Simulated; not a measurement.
# TiMo: a trial structure relaxed, part 4 of 4

Where does TiMo go from the start given, hexagonal BN type (P6_3/mmc, No. 194)?

DFT PBE, scalar-relativistic, plane waves, PAW.

**5. The relaxation**

Input file input.yaml:

```yaml
crystal:
  lattice:
    - [4.4108981983, 0.0, 0.0]
    - [-2.2054490992, 3.8199498932, 0.0]
    - [0.0, 0.0, 5.0542605211]
  atoms:
    - { symbol: Ti, position: [0.3333333333, 0.6666666667, 0.25] }
    - { symbol: Ti, position: [0.6666666667, 0.3333333333, 0.75] }
    - { symbol: Mo, position: [0.3333333333, 0.6666666667, 0.75] }
    - { symbol: Mo, position: [0.6666666667, 0.3333333333, 0.25] }
basis:
  ecutwfc: 420
kpoints:
  mp_grid: { grid: [12, 12, 10] }
hamiltonian:
  xc: pbe
scf:
  occupations: { method: gaussian, width: 0.1 }
output:
  forces: true
  stress: true
  eigenvalues: true
  write_density: true
  write_potential: true
  elf: true
  volumetric_format: npy
relax:
  adjacent_minimum: "off"
  f_tol: 0.01
  max_steps: 80
  cell: { stress_tol: 0.05 }
```

Command:

```
$ dft run input.yaml --threads 1 --pin off --max-ram 2560MiB --backend cpu --events-out ev --progress --plain --runs-dir out
```

Log, shortened:

```text
Warning: RAYON_NUM_THREADS=1 ignored (pool sized by the plan → 1); use --threads N
[...]
Pseudopotentials: kind: paw
Pseudopotential: Ti, paw, valence charge 12, recommended cutoff 420 eV (normal), Ti.paw
Pseudopotential: Mo, paw, valence charge 14, recommended cutoff 420 eV (normal), Mo.paw
Functional definition: PBE
[...]
Crystal: 4 atoms, lattice volume = 85.161 Å³
[...]
  cell:  # Å, volume = 85.2242 Å³
    - [4.411047217586071, 2.8868315104516803e-11, 0.0]
    - [-2.2055236088180363, 3.820078947707767, 0.0]
    - [0.0, 0.0, 5.057650325497234]
  atoms:
    - { symbol: Ti, position: [0.33333333333333337, 0.6666666666666667, 0.25] }
    - { symbol: Ti, position: [0.6666666666666666, 0.33333333333333337, 0.7500000000000001] }
    - { symbol: Mo, position: [0.33333333333333337, 0.6666666666666667, 0.7500000000000001] }
    - { symbol: Mo, position: [0.6666666666666666, 0.33333333333333337, 0.25] }
```

Run time: 53 s. Hardware: 1 thread of Intel Xeon Platinum 8375C at 2.90GHz (Ice Lake), shared host; peak memory 0.59 GiB.

Step by step:

```
step  E - E(step 1) (eV/cell)  largest force component (eV/Å)  pressure (GPa)  volume (Å³)
   1                   0.0000                          0.0000            0.07        85.16
   2                   0.0000                          0.0000           -0.01        85.22
   3                   0.0000                          0.0000           -0.01        85.22
```

Step 1 is the start. Step 3 repeats the geometry before it on a plane-wave basis chosen anew for that cell, so its energy need not be comparable with the rows above.

|  | before | after | change |
| --- | --- | --- | --- |
| a (Å) | 4.411 | 4.411 | 0.0 % |
| b (Å) | 4.411 | 4.411 | 0.0 % |
| c (Å) | 5.054 | 5.058 | +0.1 % |
| volume (Å³/atom) | 21.29 | 21.31 | +0.1 % |
| shortest distance (Å) | 2.527 | 2.529 | +0.1 % |
| space group (0.01 Å) | P6_3/mmc | P6_3/mmc | same |

The run keeps the 24 symmetry operations of the start, so it could not have lowered the symmetry.

Density in a lattice plane of the grid's cell (edges 4.41 and 5.06 Å, at 0.333 of the third edge), which holds Ti and Mo.

Ten even steps from '0' (0.10 e/Å³) to '9' (9.98 e/Å³):
```
00000000000000000000
00000000000011100000
00000000000135431000
00000000001378862000
00000000001489973100
00000000001378862000
00000000000135431000
00000000000011100000
00000000000000000000
00000000000000000000
00000000000000000000
00000000000012210000
00000000001234431000
00000000001356653100
00000000002466653100
00000000001356653100
00000000001234431000
00000000000012210000
00000000000000000000
00000000000000000000
```
Columns run along the first of these edges and rows up along the second, over one cell in 20 and 20 even steps from the bottom left corner. Atoms in the plane (fractional): Ti at (0.67, 0.75), Mo at (0.67, 0.25).

ELF in the same plane.

Ten even steps from ' ' (0.05) to '@' (0.75):
```
**==--::::--++**++--::::::::::::::::==++
==--::....::--==--::..::==**++==::..::==
--::......::----::..::**##%%%%##==::..::
--::::....::----::::++##**----**##==..::
----::::::::----::::**##--    ++##==..::
--::::....::----::::++##**----**##==..::
--::......::----::..::**##%%%%##==::..::
==--::....::--==--::..::==**++==::..::==
**==--::::--++**++--::::::::::::::::==++
**++==----==++****++--------------==++**
**++------==++++==--::--==++++==--::--++
==--::..::--====--::::==##%%%%**==::::--
----......::----::::==##@@@@@@%%**--::--
--::..    ..::----==##@@%%####@@%%**----
--::..    ..::----++%%@@##==++%%@@##==--
--::..    ..::----==##@@%%####@@%%**----
----......::----::::==##@@@@@@%%**--::--
==--::..::--====--::::==##%%%%**==::::--
**++------==++++==--::--==++++==--::--++
**++==----==++****++--------------==++**
```
Columns run along the first of these edges and rows up along the second, over one cell in 20 and 20 even steps from the bottom left corner. Atoms in the plane (fractional): Ti at (0.67, 0.75), Mo at (0.67, 0.25).

Both are smooth fields of the valence electrons: close to the nuclei they are not physical.

The highest ELF values outside the cores: 0.66 between the atoms, 1.8 Å from Mo.

**6. Results**

What follows sums up all 4 parts. Changes of volume or cell count from the first structure of part 1.

Formation energies count from the elements, computed with the same settings in runs not shown here.

| quantity | value |
| --- | --- |
| cell | a = 4.411 Å, b = 4.411 Å, c = 5.058 Å, α = 90.00°, β = 90.00°, γ = 120.00° |
| space group | P6_3/mmc (No. 194) |
| volume | 21.31 Å³/atom |
| gap on the mesh | none (metal) |
| formation energy from the elements | +1.480 eV/atom |

**Reading.** The space group stayed P6_3/mmc, and from the first guess the volume went from 18.51 to 21.31 Å³/atom. The formation energy of +1.48 eV/atom is positive, so the elements lie lower than this structure; another structure of the compound can lie lower.
